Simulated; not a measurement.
# La5N: one candidate of a structure search, part 2 of 3

Aim: relax a trial structure of La5N and see where it ends.

DFT PBE, scalar-relativistic, plane waves, PAW. The steps go on from the part before.

**3. Coarse relaxation**

File input.yaml:

```yaml
crystal:
  lattice:
    - [5.71778838, 0.0, 0.0]
    - [-2.85889419, 4.95174999, 0.0]
    - [0.0, 0.0, 6.36444761]
  atoms:
    - { symbol: La, position: [0.5, 0.0, 0.0] }
    - { symbol: La, position: [0.0, 0.5, 0.0] }
    - { symbol: La, position: [0.5, 0.5, 0.0] }
    - { symbol: La, position: [0.0, 0.0, 0.73154476] }
    - { symbol: La, position: [0.0, 0.0, 0.26845524] }
    - { symbol: "N", position: [0.0, 0.0, 0.0] }
basis:
  ecutwfc: 420
kpoints:
  mp_grid: { grid: [6, 6, 4] }
hamiltonian:
  xc: pbe
scf:
  occupations: { method: gaussian, width: 0.1 }
  lower_state_search: "off"
output:
  forces: true
  stress: true
  eigenvalues: true
relax:
  adjacent_minimum: "off"
  f_tol: 0.04
  max_steps: 70
  cell: { stress_tol: 0.4 }
```

Command:

```bash
> dft run input.yaml --threads 1 --pin off --max-ram 2560MiB --backend cpu --events-out ev --progress --plain --runs-dir out
```

The program printed:

```text
Warning: RAYON_NUM_THREADS=1 ignored (pool sized by the plan → 1); use --threads N
Engine: dft, aarch64-unknown-linux-gnu
Pseudopotentials: kind: paw
Pseudopotential: La, paw, valence charge 11, recommended cutoff 420 eV (normal), La.paw
Pseudopotential: N, paw, valence charge 5, recommended cutoff 420 eV (normal), N.paw
Functional definition: PBE
  parameter kappa = 0.804
  parameter beta = 0.06672455060314922
  exchange = pbe_x(kappa = kappa, mu = beta*pi^2/3)
  correlation = pbe_c(beta = beta)
Crystal: 6 atoms, lattice volume = 180.197 Å³
Basis set: ecut = 420 eV, 3561 PW (Γ), exchange–correlation on 80×80×90 points (8 copies of the dense FFT grid, shifted against one another)
Bands: 36, of which v1, the nominal top of the filled ones, is band 30 counted from 1 (29 counted from 0)
Symmetry: 24 space group operations
Space group: P6/mmm (ITA 191), of the structure as read, at distance tolerance 5.6e-5 Å
k-points: 21 of 144
Non-local potential: La, projectors of the file, l = 0: 3, l = 1: 2, l = 2: 2, l = 3: 3
Non-local potential: N, projectors of the file, l = 0: 2, l = 1: 2, l = 2: 1
PAW form: soft (Blöchl's): semilocal exchange-correlation on the pseudo side does not see the compensation charge
PAW one-centre angular grid: La, 590 points (default); XC on 64 Gauss nodes
PAW one-centre angular grid: N, 110 points (default); XC on 64 Gauss nodes
Initial density: superposition of atomic densities (neutral atoms: chi_scale 0, normalization atom), corrected by the library's trained network
Initial wavefunctions: pseudopotential atomic-orbital guess
Functional: x = pbe(κ = 0.804, μ = 0.2195149727645171), c = pbe(β = 0.06672455060314922)
SCF iter   1: F=—  HF=-31624.167663 eV  |F-HF|=—  |Δ(HF+E_count)|=         —  Δρ=3.09e-2  dr2=2.72e0  ethr=1.77e-3  ⟨swp⟩=5.4  Hψ=3861  notcnv=0
preconditioner: auto → LDOS  [metal: Δε(μ)=0.003 eV  Ē_g=11.340 eV  σ=0.100 eV  W_gap=0.02  n_scr=28 (ndim 8)  ℏωp=19.0 eV  f_vac=0.023  D(μ)=7.54/eV (n_scr^D=70)  β→1.0]
SCF iter   2: F=—  HF=-31623.767834 eV  |F-HF|=—  |Δ(HF+E_count)|=   4.00e-1  Δρ=1.62e-2  dr2=4.56e-1  ethr=1.77e-3  ⟨swp⟩=5.2  Hψ=1921  notcnv=0  defer=2
preconditioner: auto → Kerker (q_TF=auto, 2.271 Å⁻¹)  [metal: Δε(μ)=0.030 eV  Ē_g=11.282 eV  σ=0.100 eV  W_gap=0.17  n_scr=28 (ndim 8)  ℏωp=18.9 eV  f_vac=0.002  D(μ)=6.55/eV (n_scr^D=58)  β→0.5]
SCF iter   3: F=—  HF=-31623.641720 eV  |F-HF|=—  |Δ(HF+E_count)|=   1.26e-1  Δρ=4.47e-3  dr2=5.31e-2  ethr=7.60e-4  ⟨swp⟩=3.4  Hψ=1521  notcnv=0  defer=2
SCF iter   4: F=—  HF=-31623.638121 eV  |F-HF|=—  |Δ(HF+E_count)|=   3.60e-3  Δρ=1.67e-3  dr2=1.22e-2  ethr=8.84e-5  ⟨swp⟩=3.7  Hψ=1687  notcnv=0  defer=5
SCF iter   5: F=—  HF=-31623.637701 eV  |F-HF|=—  |Δ(HF+E_count)|=   4.20e-4  Δρ=6.74e-4  dr2=1.30e-3  ethr=2.03e-5  ⟨swp⟩=2.0  Hψ=1000  notcnv=0  defer=5
SCF iter   6: F=—  HF=-31623.637913 eV  |F-HF|=—  |Δ(HF+E_count)|=   2.12e-4  Δρ=2.97e-4  dr2=2.52e-4  ethr=2.17e-6  ⟨swp⟩=2.1  Hψ=1310  notcnv=0  defer=5
SCF iter   7: F=—  HF=-31623.637917 eV  |F-HF|=—  |Δ(HF+E_count)|=   4.03e-6  Δρ=8.70e-5  dr2=3.59e-5  ethr=4.19e-7  ⟨swp⟩=2.0  Hψ=1254  notcnv=0  defer=5
SCF iter   8: F=—  HF=-31623.638018 eV  |F-HF|=—  |Δ(HF+E_count)|=   1.01e-4  Δρ=2.48e-5  dr2=2.51e-6  ethr=5.98e-8  ⟨swp⟩=2.6  Hψ=1144  notcnv=0  defer=5
SCF iter   9: F=—  HF=-31623.638018 eV  |F-HF|=—  |Δ(HF+E_count)|=   2.00e-7  Δρ=1.09e-5  dr2=4.61e-7  ethr=4.19e-9  ⟨swp⟩=2.2  Hψ=1217  notcnv=0  defer=5
SCF iter  10: F=-31623.638018 eV  HF=-31623.638018 eV  |F-HF|=1.52e-8  |Δ(HF+E_count)|=   4.60e-8  Δρ=3.50e-6  dr2=4.13e-8  ethr=1.67e-10  ⟨swp⟩=12.6  Hψ=4255  notcnv=0
SCF 1 converged in 10 iterations: F = -31623.638018 eV  dr2 = 4.13e-8
relax step   1: F+E_penalty+E_count = -31623.63801840 eV  Δ(F+E_penalty+E_count) = +0.000e0 eV  max|allowed force component| = 1.500e1 eV/Å  Δτ_max = 0.0000 Å  P = +29.396 GPa  Ω = 180.197 Å³  (10 SCF iters, dr2 threshold 1.00e-7 eV, accepted)
Crystal: 6 atoms, lattice volume = 201.231 Å³
Basis set: ecut = 420 eV, 3911 PW (Γ), exchange–correlation on 80×80×90 points (8 copies of the dense FFT grid, shifted against one another)
Initial density: handed on by an earlier stage of this run
Initial wavefunctions: those handed on with the density
SCF iter   1: F=—  HF=-31630.170883 eV  |F-HF|=—  |Δ(HF+E_count)|=         —  Δρ=3.80e-2  dr2=6.75e0  ethr=3.10e-3  ⟨swp⟩=9.2  Hψ=4025  notcnv=0
preconditioner: auto → Kerker (q_TF=auto, 2.230 Å⁻¹)  [metal: Δε(μ)=0.034 eV  Ē_g=10.731 eV  σ=0.100 eV  W_gap=0.19  n_scr=28 (ndim 8)  ℏωp=17.7 eV  f_vac=0.006  D(μ)=9.43/eV (n_scr^D=84)]
SCF iter   2: F=—  HF=-31629.311442 eV  |F-HF|=—  |Δ(HF+E_count)|=   8.59e-1  Δρ=9.58e-3  dr2=5.08e-1  ethr=3.10e-3  ⟨swp⟩=3.6  Hψ=1679  notcnv=0  defer=7
SCF iter   3: F=—  HF=-31629.228979 eV  |F-HF|=—  |Δ(HF+E_count)|=   8.25e-2  Δρ=5.36e-3  dr2=2.35e-1  ethr=8.46e-4  ⟨swp⟩=3.0  Hψ=1176  notcnv=0  defer=7
SCF iter   4: F=—  HF=-31629.186211 eV  |F-HF|=—  |Δ(HF+E_count)|=   4.28e-2  Δρ=1.63e-3  dr2=2.86e-2  ethr=3.91e-4  ⟨swp⟩=2.9  Hψ=1036  notcnv=0  defer=7
SCF iter   5: F=—  HF=-31629.180638 eV  |F-HF|=—  |Δ(HF+E_count)|=   5.57e-3  Δρ=8.00e-4  dr2=3.74e-3  ethr=4.77e-5  ⟨swp⟩=2.2  Hψ=1012  notcnv=0  defer=5
SCF iter   6: F=—  HF=-31629.180537 eV  |F-HF|=—  |Δ(HF+E_count)|=   1.01e-4  Δρ=4.53e-4  dr2=7.84e-4  ethr=6.24e-6  ⟨swp⟩=2.1  Hψ=1111  notcnv=0  defer=4
SCF iter   7: F=—  HF=-31629.180619 eV  |F-HF|=—  |Δ(HF+E_count)|=   8.20e-5  Δρ=1.47e-4  dr2=7.76e-5  ethr=1.31e-6  ⟨swp⟩=2.0  Hψ=1235  notcnv=0  defer=4
SCF iter   8: F=—  HF=-31629.180727 eV  |F-HF|=—  |Δ(HF+E_count)|=   1.08e-4  Δρ=3.95e-5  dr2=4.63e-6  ethr=1.29e-7  ⟨swp⟩=2.1  Hψ=1151  notcnv=0  defer=4
SCF iter   9: F=-31629.180731 eV  HF=-31629.180730 eV  |F-HF|=1.71e-7  |Δ(HF+E_count)|=   3.59e-6  Δρ=8.65e-6  dr2=1.77e-7  ethr=1.00e-9  ⟨swp⟩=8.7  Hψ=5045  notcnv=0
SCF 2 converged in 9 iterations: F = -31629.180731 eV  dr2 = 1.77e-7
relax step   2: F+E_penalty+E_count = -31629.18073062 eV  Δ(F+E_penalty+E_count) = -5.543e0 eV  max|allowed force component| = 3.691e0 eV/Å  Δτ_max = 0.1342 Å  P = +13.822 GPa  Ω = 201.231 Å³  energy of the carried Pulay correction = -6.834e-3 eV  (9 SCF iters, dr2 threshold 6.00e-7 eV, accepted)
Crystal: 6 atoms, lattice volume = 215.501 Å³
Basis set: ecut = 420 eV, 4163 PW (Γ), exchange–correlation on 80×80×90 points (8 copies of the dense FFT grid, shifted against one another)
iter 1 solved again at ethr=5.70e-4 eV; its pass at ethr=3.10e-3 eV (dr2=3.42e-1 eV) is discarded
SCF iter   1: F=—  HF=-31630.778188 eV  |F-HF|=—  |Δ(HF+E_count)|=         —  Δρ=1.06e-2  dr2=3.45e-1  ethr=5.70e-4  ⟨swp⟩=1.0  Hψ=4825  notcnv=0
preconditioner: auto → LDOS  [metal: Δε(μ)=0.006 eV  Ē_g=3.057 eV  σ=0.100 eV  W_gap=0.03  n_scr=40 (ndim 8)  ℏωp=11.2 eV  f_vac=0.030  D(μ)=7.28/eV (n_scr^D=58)  β→1.0]
SCF iter   2: F=—  HF=-31630.826577 eV  |F-HF|=—  |Δ(HF+E_count)|=   4.84e-2  Δρ=1.60e-2  dr2=6.01e-1  ethr=5.70e-4  ⟨swp⟩=3.7  Hψ=1711  notcnv=0
preconditioner: auto → Kerker (q_TF=auto, 2.205 Å⁻¹)  [metal: Δε(μ)=0.009 eV  Ē_g=2.595 eV  σ=0.100 eV  W_gap=0.05  n_scr=40 (ndim 8)  ℏωp=10.7 eV  f_vac=0.007  D(μ)=7.97/eV (n_scr^D=58)  β→0.5]
SCF iter   3: F=—  HF=-31630.702918 eV  |F-HF|=—  |Δ(HF+E_count)|=   1.24e-1  Δρ=3.17e-3  dr2=3.87e-2  ethr=5.70e-4  ⟨swp⟩=3.0  Hψ=1588  notcnv=0  defer=1
SCF iter   4: F=—  HF=-31630.695222 eV  |F-HF|=—  |Δ(HF+E_count)|=   7.70e-3  Δρ=5.57e-4  dr2=3.16e-3  ethr=6.46e-5  ⟨swp⟩=2.0  Hψ=1231  notcnv=0  defer=1
SCF iter   5: F=—  HF=-31630.694703 eV  |F-HF|=—  |Δ(HF+E_count)|=   5.19e-4  Δρ=2.75e-4  dr2=7.20e-4  ethr=5.26e-6  ⟨swp⟩=2.1  Hψ=1162  notcnv=0  defer=1
SCF iter   6: F=—  HF=-31630.694665 eV  |F-HF|=—  |Δ(HF+E_count)|=   3.80e-5  Δρ=1.30e-4  dr2=7.50e-5  ethr=1.20e-6  ⟨swp⟩=2.0  Hψ=933  notcnv=0  defer=1
SCF iter   7: F=—  HF=-31630.694773 eV  |F-HF|=—  |Δ(HF+E_count)|=   1.08e-4  Δρ=4.65e-5  dr2=1.09e-5  ethr=1.25e-7  ⟨swp⟩=2.0  Hψ=1030  notcnv=0  defer=1
SCF iter   8: F=—  HF=-31630.694781 eV  |F-HF|=—  |Δ(HF+E_count)|=   7.76e-6  Δρ=1.48e-5  dr2=8.29e-7  ethr=1.81e-8  ⟨swp⟩=2.3  Hψ=1239  notcnv=0  defer=1
SCF iter   9: F=-31630.694782 eV  HF=-31630.694782 eV  |F-HF|=1.98e-8  |Δ(HF+E_count)|=   8.33e-7  Δρ=3.85e-6  dr2=4.90e-8  ethr=1.00e-9  ⟨swp⟩=9.6  Hψ=4178  notcnv=0
SCF 3 converged in 9 iterations: F = -31630.694782 eV  dr2 = 4.90e-8
relax step   3: F+E_penalty+E_count = -31630.69478169 eV  Δ(F+E_penalty+E_count) = -1.514e0 eV  max|allowed force component| = 1.800e0 eV/Å  Δτ_max = 0.0064 Å  P = +7.971 GPa  Ω = 215.501 Å³  energy of the carried Pulay correction = -1.106e-2 eV  (9 SCF iters, dr2 threshold 6.00e-7 eV, accepted)
[... from here on, the SCF cycles and remarks between the steps are left out ...]
relax step   4: F+E_penalty+E_count = -31631.49059327 eV  Δ(F+E_penalty+E_count) = -7.958e-1 eV  max|allowed force component| = 1.581e-1 eV/Å  Δτ_max = 0.0090 Å  P = +3.108 GPa  Ω = 232.395 Å³  energy of the carried Pulay correction = -1.569e-2 eV  (8 SCF iters, dr2 threshold 6.00e-7 eV, accepted)
relax step   5: F+E_penalty+E_count = -31631.73414642 eV  Δ(F+E_penalty+E_count) = -2.436e-1 eV  max|allowed force component| = 2.119e-1 eV/Å  Δτ_max = 0.0449 Å  P = +0.361 GPa  Ω = 249.706 Å³  energy of the carried Pulay correction = -2.006e-2 eV  (8 SCF iters, dr2 threshold 6.00e-7 eV, accepted)
relax step   6: F+E_penalty+E_count = -31631.76348222 eV  Δ(F+E_penalty+E_count) = -2.934e-2 eV  max|allowed force component| = 8.734e-2 eV/Å  Δτ_max = 0.0421 Å  P = +0.018 GPa  Ω = 255.321 Å³  energy of the carried Pulay correction = -2.141e-2 eV  (7 SCF iters, dr2 threshold 6.00e-7 eV, accepted)
relax step   7: F+E_penalty+E_count = -31631.76533993 eV  Δ(F+E_penalty+E_count) = -1.858e-3 eV  max|allowed force component| = 1.833e-3 eV/Å  Δτ_max = 0.0172 Å  P = -0.008 GPa  Ω = 257.130 Å³  energy of the carried Pulay correction = -2.183e-2 eV  (7 SCF iters, dr2 threshold 4.77e-7 eV, accepted)
relax step   8: F+E_penalty+E_count = -31632.01753770 eV  Δ(F+E_penalty+E_count) = -2.522e-1 eV  max|allowed force component| = 4.904e-2 eV/Å  Δτ_max = 0.0000 Å  P = +1.077 GPa  Ω = 257.130 Å³  stress off target by 2.14e0 GPa  SCF on the basis re-selected at this cell (its energy is not comparable with the rows above)  (8 SCF iters)
relax step   9: F+E_penalty+E_count = -31632.12377190 eV  Δ(F+E_penalty+E_count) = -1.062e-1 eV  max|allowed force component| = 2.971e-2 eV/Å  Δτ_max = 0.0647 Å  P = +0.643 GPa  Ω = 269.614 Å³  energy of the carried Pulay correction = -3.817e-3 eV  (8 SCF iters, dr2 threshold 6.00e-7 eV, accepted)
relax step  10: F+E_penalty+E_count = -31632.17830345 eV  Δ(F+E_penalty+E_count) = -5.453e-2 eV  max|allowed force component| = 1.719e-1 eV/Å  Δτ_max = 0.0651 Å  P = +0.465 GPa  Ω = 281.368 Å³  energy of the carried Pulay correction = -8.916e-3 eV  (8 SCF iters, dr2 threshold 6.00e-7 eV, accepted)
relax step  11: F+E_penalty+E_count = -31632.19253484 eV  Δ(F+E_penalty+E_count) = -1.423e-2 eV  max|allowed force component| = 8.226e-2 eV/Å  Δτ_max = 0.0392 Å  P = -0.110 GPa  Ω = 293.181 Å³  energy of the carried Pulay correction = -1.537e-2 eV  (7 SCF iters, dr2 threshold 6.00e-7 eV, accepted)
relax step  12: F+E_penalty+E_count = -31632.19273204 eV  Δ(F+E_penalty+E_count) = -1.972e-4 eV  max|allowed force component| = 5.771e-2 eV/Å  Δτ_max = 0.0125 Å  P = +0.036 GPa  Ω = 293.754 Å³  energy of the carried Pulay correction = -1.569e-2 eV  (6 SCF iters, dr2 threshold 4.23e-7 eV, accepted)
relax step  13: F+E_penalty+E_count = -31632.19330796 eV  Δ(F+E_penalty+E_count) = -5.759e-4 eV  max|allowed force component| = 3.794e-3 eV/Å  Δτ_max = 0.0046 Å  P = +0.004 GPa  Ω = 293.109 Å³  energy of the carried Pulay correction = -1.535e-2 eV  (6 SCF iters, dr2 threshold 2.08e-7 eV, accepted)
Basis set: ecut = 420 eV, 5735 PW (Γ), exchange–correlation on 90×90×120 points (8 copies of the dense FFT grid, shifted against one another)
iter 1 solved again at ethr=8.41e-6 eV; its pass at ethr=3.10e-3 eV (dr2=5.05e-3 eV) is discarded
SCF iter   1: F=—  HF=-31632.222213 eV  |F-HF|=—  |Δ(HF+E_count)|=         —  Δρ=4.85e-4  dr2=1.44e-4  ethr=8.41e-6  ⟨swp⟩=4.5  Hψ=5993  notcnv=0
eigensolver tolerance schedule: the retry pair's looser diagonalisation over-reported the residual by 34.02 of it (diagonalisation noise at 0.10 of the residual, at the tolerance the schedule requests for it); recorded, not acted on — ethr = c·dr2/N_el stays at c = 1.0e-1
preconditioner: auto → LDOS  [metal: Δε(μ)=0.041 eV  Ē_g=2.210 eV  σ=0.100 eV  W_gap=0.22  n_scr=40 (ndim 8)  ℏωp=9.2 eV  f_vac=0.158  D(μ)=8.51/eV (n_scr^D=54)  β→1.0]
SCF iter   2: F=—  HF=-31632.222467 eV  |F-HF|=—  |Δ(HF+E_count)|=   2.54e-4  Δρ=3.35e-4  dr2=4.02e-4  ethr=2.40e-7  ⟨swp⟩=2.8  Hψ=1337  notcnv=0
SCF iter   3: F=—  HF=-31632.222410 eV  |F-HF|=—  |Δ(HF+E_count)|=   5.74e-5  Δρ=1.32e-4  dr2=7.46e-5  ethr=2.40e-7  ⟨swp⟩=2.8  Hψ=1287  notcnv=0
SCF iter   4: F=—  HF=-31632.222461 eV  |F-HF|=—  |Δ(HF+E_count)|=   5.14e-5  Δρ=3.12e-5  dr2=3.90e-6  ethr=1.24e-7  ⟨swp⟩=2.0  Hψ=840  notcnv=0
SCF iter   5: F=—  HF=-31632.222493 eV  |F-HF|=—  |Δ(HF+E_count)|=   3.18e-5  Δρ=4.18e-6  dr2=7.27e-8  ethr=6.50e-9  ⟨swp⟩=2.0  Hψ=948  notcnv=0
SCF iter   6: F=-31632.222493 eV  HF=-31632.222493 eV  |F-HF|=1.04e-9  |Δ(HF+E_count)|=   9.62e-9  Δρ=6.21e-7  dr2=3.11e-9  ethr=6.40e-12  ⟨swp⟩=8.0  Hψ=4129  notcnv=0
SCF 14 converged in 6 iterations: F = -31632.222493 eV  dr2 = 3.11e-9
relax step  14: F+E_penalty+E_count = -31632.22249279 eV  Δ(F+E_penalty+E_count) = -2.918e-2 eV  max|allowed force component| = 6.888e-3 eV/Å  Δτ_max = 0.0000 Å  P = +0.091 GPa  Ω = 293.109 Å³  stress off target by 2.34e-1 GPa  SCF on the basis re-selected at this cell (its energy is not comparable with the rows above)  (6 SCF iters)
basis re-selected at this cell: Δ(F+E_penalty+E_count) = -2.918e-2 eV, ΔP = +0.087 GPa vs the last step (what re-selecting the basis moved, of the pressure what is left beyond the Pulay correction that the steps carried, after the strain that the cell walked since its last selection, with what the two solves' SCF thresholds leave and, on support functions, any second-order correction that the steps lacked; it is no measure of the basis error at this ecutwfc). The dense FFT grid was sized anew with the basis: this SCF ran on 45×45×60 points, the steps before it on 45×45×54, so part of this shift can come from that change (see relax.cell in the input reference). This SCF's stress stands 2.34e-1 GPa from its target on what of the cell is left free (relax.cell.stress_tol is 4.00e-1 GPa) and its largest allowed force component is 6.89e-3 eV/Å (relax.f_tol is 4.00e-2 eV/Å): within both
SCF converged after 6 iterations
Free energy (F): -31632.222493 eV
Harris-Foulkes:  -31632.222493 eV  (|F-HF|=1.04e-9)
Internal energy: -31632.179970 eV  (E = F + TS)
E sigma→0 (E₀):  -31632.201231 eV
Entropy (-TS):   -0.042523 eV (-7.087 meV/atom)
Fermi energy:    6.219041 eV
--- Per-component energies (eV) ---
  E_band       = -510.953507
  E_kinetic    = 1100.953401
  E_local      = -5223.387548  (includes V_loc(G=0)·N_el)
  E_nonlocal   = 521.720126
  E_hartree    = 2118.435407
  E_xc         = -756.304595
  E_vxc        = -813.839857  (∫ρ·V_xc dr)
  E_paw        = -27207.719183  (= ΣΔE_a)
  E_vpaw       = -333.271401  (= ΣTr[D̂ρ^β])
  E_aug_tail   = 0.000089  (compensation charges beyond the density's cutoff)
  E_ewald      = -2185.877666
  E_smearing   = -0.042523  (= −TS)
  E_closure    = 0.000000  (closes the sum)
  Σ components = -31632.222493   (vs F -31632.222493, Δ=0.00e0)
--- Forces (eV/Å), atoms counted from 1 ---
  atom   1  La     0.00000000     0.00000000     0.00000000
  atom   2  La     0.00000000     0.00000000     0.00000000
  atom   3  La     0.00000000     0.00000000     0.00000000
  atom   4  La    -0.00000000     0.00000000     0.00688834
  atom   5  La     0.00000000    -0.00000000    -0.00688834
  atom   6  N     -0.00000000     0.00000000     0.00000000
  max |Σ_I F_I| component: 1.73e-18 eV/Å
--- Stress (GPa, compression-positive) ---
        0.019227      -0.000000      -0.000000
        0.000000       0.019227      -0.000000
       -0.000000      -0.000000       0.234489
  P = ⅓ Tr σ = 0.0910 GPa (0.910 kbar)
--- Band table (eV; the first three rows and the last of 21) ---
  k-point 0: bands = ["-27.1063", "-27.0731", "-26.7523", "-26.0765", "-26.0765", "-12.4121", "-12.0718", "-11.3813", "-11.3813", "-11.1476", "-10.7905", "-10.7905", "-10.6030", "-10.6030", "-10.3621", "-9.7610", "-9.7610", "-9.0955", "-8.5783", "-8.5783", "-6.0187", "2.9528", "2.9528", "3.3706", "4.2675", "4.4167", "4.9156", "5.2907", "5.2907", "5.7998", "5.7998", "6.1989", "6.5962", "6.8418", "7.0328", "7.0328"]
  k-point 1: bands = ["-27.1044", "-27.0750", "-26.7522", "-26.0765", "-26.0765", "-12.4121", "-12.0488", "-11.3804", "-11.3804", "-11.1804", "-10.7944", "-10.7944", "-10.6000", "-10.6000", "-10.3654", "-9.7610", "-9.7610", "-9.0955", "-8.5783", "-8.5783", "-5.9859", "2.9612", "2.9612", "3.1852", "4.3546", "4.4652", "4.9123", "5.2962", "5.2962", "5.6557", "5.7601", "5.7601", "6.8026", "7.0642", "7.0642", "7.1295"]
  k-point 2: bands = ["-27.1023", "-27.0773", "-26.7521", "-26.0765", "-26.0765", "-12.4121", "-12.0239", "-11.3796", "-11.3796", "-11.2149", "-10.7981", "-10.7981", "-10.5971", "-10.5971", "-10.3684", "-9.7610", "-9.7610", "-9.0955", "-8.5782", "-8.5782", "-5.9529", "2.9696", "2.9696", "3.0223", "4.3811", "4.6197", "4.9090", "5.2965", "5.3018", "5.3018", "5.7220", "5.7220", "6.8391", "7.1185", "7.1185", "7.1830"]
  k-point 20: bands = ["-27.0888", "-27.0771", "-26.4401", "-26.4401", "-26.0793", "-12.2194", "-11.1727", "-11.1341", "-11.1341", "-10.8769", "-10.8769", "-10.8330", "-10.8330", "-10.5240", "-10.0190", "-10.0190", "-9.7523", "-9.7415", "-9.7415", "-9.1775", "-5.8164", "2.1976", "2.1976", "3.0194", "5.5236", "5.6454", "5.6454", "6.2108", "6.2108", "6.6241", "6.6611", "6.6611", "6.7116", "6.7405", "6.7405", "7.1756"]
--- Relaxed structure (12 steps of the walk, 12 accepted, 2 SCFs on fresh bases) ---
  F+E_penalty+E_count = -31632.22249279 eV   max|allowed force component| = 6.888e-3 eV/Å   (the final SCF, on the basis selected at the relaxed cell)
  cell:  # Å, volume = 293.1086 Å³
    - [6.204124656975063, 1.0414286294132622e-32, -9.910631262747108e-34]
    - [-3.1020623284875315, 5.372929561185822, 9.457798748005293e-34]
    - [-2.3509720904927985e-34, 2.8935041113757514e-34, 8.79299657674238]
  atoms:
    - { symbol: La, position: [0.5, 1.6796638765740187e-36, 6.814116409926765e-19] }
    - { symbol: La, position: [5.551115123125783e-17, 0.5000000000000001, 6.814116409926765e-19] }
    - { symbol: La, position: [0.5, 0.5000000000000001, 6.814116409926765e-19] }
    - { symbol: La, position: [-3.7060916226192733e-34, 1.4770913487459272e-36, 0.7521901142716537] }
    - { symbol: La, position: [-3.874507259618848e-34, 1.4770913487459299e-36, 0.2478098857283463] }
    - { symbol: N, position: [-4.583842682372101e-34, 7.1491221279303e-36, 6.814116409926765e-19] }
```

Run time: 3.5 min. Hardware: 1 thread of Arm Neoverse V1, shared host; peak memory 0.59 GiB.

The steps of the relaxation:

| step | E - E(step 1) (eV/cell) | largest force component (eV/Å) | pressure (GPa) | volume (Å³) |
| --- | --- | --- | --- | --- |
| 1 | 0.0000 | 14.9983 | 29.40 | 180.20 |
| 2 | -5.5427 | 3.6910 | 13.82 | 201.23 |
| 3 | -7.0568 | 1.8002 | 7.97 | 215.50 |
| 4 | -7.8526 | 0.1581 | 3.11 | 232.39 |
| 5 | -8.0961 | 0.2119 | 0.36 | 249.71 |
| 6 | -8.1255 | 0.0873 | 0.02 | 255.32 |
| 7 | -8.1273 | 0.0018 | -0.01 | 257.13 |
| 8 | -8.3795 | 0.0490 | 1.08 | 257.13 |
| 9 | -8.4858 | 0.0297 | 0.64 | 269.61 |
| 10 | -8.5403 | 0.1719 | 0.47 | 281.37 |
| 11 | -8.5545 | 0.0823 | -0.11 | 293.18 |
| 12 | -8.5547 | 0.0577 | 0.04 | 293.75 |
| 13 | -8.5553 | 0.0038 | 0.00 | 293.11 |
| 14 | -8.5845 | 0.0069 | 0.09 | 293.11 |

Step 1 is the start. Steps 8, 14 each repeat the geometry before them on a plane-wave basis chosen anew, so the energy can jump there without any move.

|  | before | after | change |
| --- | --- | --- | --- |
| a (Å) | 5.718 | 6.204 | +8.5 % |
| b (Å) | 5.718 | 6.204 | +8.5 % |
| c (Å) | 6.364 | 8.793 | +38.2 % |
| volume (Å³/atom) | 30.03 | 48.85 | +62.7 % |
| shortest distance (Å) | 1.709 | 2.179 | +27.5 % |
| space group (0.01 Å) | P6/mmm | P6/mmm | same |


Forces and stress were held to the start's 24 operations: a distortion of lower symmetry was not tested.

(Continued in part 3 of 3.)
